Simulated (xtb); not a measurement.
# C2H5ClFSi2 (SMILES F[SiH]C=C[SiH2]Cl): GFN0-xTB (fixed atoms (7))

Wanted: a geometry optimisation of C2H5ClFSi2. 

Program for the calculation: xtb 6.7.1 later snapshot.

## Step 1: Starting point

C2H5ClFSi2: 11 atoms, total charge 0, spin state doublet. SMILES: `F[SiH]C=C[SiH2]Cl`. All atoms were displaced at random from a relaxed shape. The run starts from this shape.

Bond lengths: F1–Si2 1.588 Å, Si2–C3 1.816 Å, C3–C4 1.361 Å, C4–Si5 1.781 Å, Si5–Cl6 2.011 Å, Si2–H7 1.536 Å, C3–H8 1.207 Å, C4–H9 1.143 Å, Si5–H10 1.427 Å, Si5–H11 1.494 Å. Some angles: F1–Si2–C3 119.8°, Si2–C3–C4 124.5°, C3–C4–Si5 131.9°, C4–Si5–Cl6 105.7°, F1–Si2–H7 110.5°, C3–Si2–H7 128.8°, Si2–C3–H8 108.8°, C4–C3–H8 126.3°, C3–C4–H9 110.0°, Si5–C4–H9 118.0°.

## Step 2: A structure relaxation at GFN0-xTB (fixed atoms (7))

xcontrol reads:

```
$fix
   atoms: 7
$end
```

mol.xyz reads:

```xyz
11

F      0.56592600     1.17813500     1.94238100
Si     0.92588600     1.67283700     0.47715400
C      0.23775900     0.80714600    -0.96376000
C     -0.40657200    -0.39033900    -0.90764600
Si    -0.67121200    -1.53795100     0.42776500
Cl     1.15875600    -1.98467200     1.13229700
H      1.67209800     3.01459900     0.52922000
H      0.31704600     1.53056900    -1.92671800
H     -0.86216800    -0.63822800    -1.92622100
H     -1.23081300    -2.72832200    -0.12684300
H     -1.51077900    -1.03337500     1.55587900
```

Run with:

```
$ xtb mol.xyz --gfn 0 -I xcontrol --cma --molden -c 0 --uhf 1 --opt -P 1 > xtb.out 2> xtb.err
```

Output:

```text
* xtb version 6.7.1
[...]
          :  # basis functions                  52          :
[...]
          :  # electrons                        35          :
[...]
 Zeroth order Hamiltonian       ...        0 min,  0.001 sec ( 13.698%)
[...]
   *** GEOMETRY OPTIMIZATION CONVERGED AFTER 17 ITERATIONS ***
[...]
         ::                     SUMMARY                     ::
         :::::::::::::::::::::::::::::::::::::::::::::::::::::
         :: total energy             -18.767913316982 Eh    ::
         :: gradient norm              0.000510719289 Eh/a0 ::
         :: HOMO-LUMO gap              1.503066044468 eV    ::
         ::.................................................::
         :: H0 energy                -18.800877813237 Eh    ::
         :: repulsion energy           0.182407679862 Eh    ::
         :: electrostat energy        -0.145469971266 Eh    ::
         :: -> Gsolv                   0.000000000000 Eh    ::
         ::    -> Gsasa                0.000000000000 Eh    ::
         ::    -> Gshift               0.000000000000 Eh    ::
         :: dispersion energy         -0.003973212342 Eh    ::
         :: short-range corr.         -0.000000000000 Eh    ::
         :: add. restraining           0.000000000000 Eh    ::
         :: total charge              -0.000000000000 e     ::
         :::::::::::::::::::::::::::::::::::::::::::::::::::::
[...]
        18        1.0000           -0.3305149              -8.9938 (HOMO)
        19                         -0.2752782              -7.4907 (LUMO)
[...]
     #   Z          covCN         q      C6AA      α(0)
     1   9          0.705    -0.287    12.237     4.031
     2  14          2.533     0.608   194.617    29.860
     3   6          2.798    -0.352    40.148    10.347
     4   6          2.799    -0.286    37.845    10.046
     5  14          3.537     0.551   137.448    21.816
     6  17          0.804    -0.286   106.132    15.747
     7   1          0.929    -0.109     5.868     3.788
     8   1          0.924     0.154     1.362     1.825
     9   1          0.924     0.150     1.394     1.847
    10   1          0.922    -0.079     4.879     3.454
    11   1          0.921    -0.064     4.462     3.304
[...]
     #   Z sym  total        # sym  WBO       # sym  WBO       # sym  WBO
 ---------------------------------------------------------------------------
     1   9      1.187 --     2      1.142
     2  14      3.681 --     3      1.333     1      1.142     7      0.921
                             4      0.171
     3   6      3.882 --     4      1.506     2      1.333     8      0.949
     4   6      3.765 --     3      1.506     5      1.089     9      0.956
                             2      0.171
     5  14      4.089 --     4      1.089     6      1.082    10      0.890
                            11      0.883
     6  17      1.146 --     5      1.082
     7   1      0.959 --     2      0.921
     8   1      0.991 --     3      0.949
     9   1      0.992 --     4      0.956
    10   1      0.915 --     5      0.890
[...]
          | TOTAL ENERGY              -18.767913316982 Eh   |
          | GRADIENT NORM               0.000495653221 Eh/α |
          | HOMO-LUMO GAP               1.503066044468 eV   |
           -------------------------------------------------
[...]
```

Standard error:

```text
normal termination of xtb
```

It also wrote xtbopt.xyz:

```text
11
 energy: -18.767913316982 gnorm: 0.000495653221 xtb: 6.7.1
F           -0.87539937034120        2.82525162790683       -0.56431680230019
Si           0.42289677313000        2.34963283916384        0.25825072953004
C            0.73009201981767        0.64181874066968        0.61913533709837
C           -0.03986853327990       -0.49175427634507        0.30894615053019
Si          -1.66500740866838       -0.55623880828518       -0.53663590500636
Cl          -3.03613083703689        0.68082522405539        0.31719958943686
H            1.29250481093520        3.37677089064831        0.66286677119349
H            1.67563119666043        0.47496110789045        1.14159867696027
H            0.39329072551052       -1.45654493211124        0.58521725991270
H           -2.12303987559288       -1.92874955501296       -0.45668226611827
H           -1.56925299273677       -0.16885576716793       -1.93544549336043
```

Run time: 0.13 s. Hardware: 1 thread of Arm Neoverse N1, shared host.

The path in brief:

```csv
step,energy from the first frame kept (eV)
0,0.0000
1,-0.4566
2,-0.5516
3,-0.5685
4,-0.5738
5,-0.5787
6,-0.5807
7,-0.5825
8,-0.5834
9,-0.5841
10,-0.5845
11,-0.5850
12,-0.5853
13,-0.5857
14,-0.5860
15,-0.5862
16,-0.5863
```

After the run. Bond lengths: F1–Si2 1.609 Å, Si2–C3 1.772 Å, C3–C4 1.405 Å, C4–Si5 1.833 Å, Si5–Cl6 2.035 Å, Si2–H7 1.405 Å, C3–H8 1.093 Å, C4–H9 1.093 Å, Si5–H10 1.449 Å, Si5–H11 1.455 Å. Some angles: F1–Si2–C3 121.9°, Si2–C3–C4 129.6°, C3–C4–Si5 128.0°, C4–Si5–Cl6 112.5°, F1–Si2–H7 115.5°, C3–Si2–H7 122.6°, Si2–C3–H8 113.2°, C4–C3–H8 117.2°, C3–C4–H9 116.1°, Si5–C4–H9 115.9°.

## Step 3: What came out

Level: GFN0-xTB (fixed atoms (7)).

```
                      quantity          value
       total energy at the end   -18.76791 Eh
                 dipole moment         6.56 D
   HOMO energy (partly filled)       -8.99 eV
                   LUMO energy       -7.49 eV
             dispersion energy  -10.43 kJ/mol
mean polarisability (D4 model)    106.1 bohr³
```

**Reading.** At the final geometry: Bond lengths: F1–Si2 1.609 Å, Si2–C3 1.772 Å, C3–C4 1.405 Å, C4–Si5 1.833 Å, Si5–Cl6 2.035 Å, Si2–H7 1.405 Å, C3–H8 1.093 Å, C4–H9 1.093 Å, Si5–H10 1.449 Å, Si5–H11 1.455 Å. Some angles: F1–Si2–C3 121.9°, Si2–C3–C4 129.6°, C3–C4–Si5 128.0°, C4–Si5–Cl6 112.5°, F1–Si2–H7 115.5°, C3–Si2–H7 122.6°, Si2–C3–H8 113.2°, C4–C3–H8 117.2°, C3–C4–H9 116.1°, Si5–C4–H9 115.9°. The optimisation took 17 steps and changed the energy by -0.586 eV.
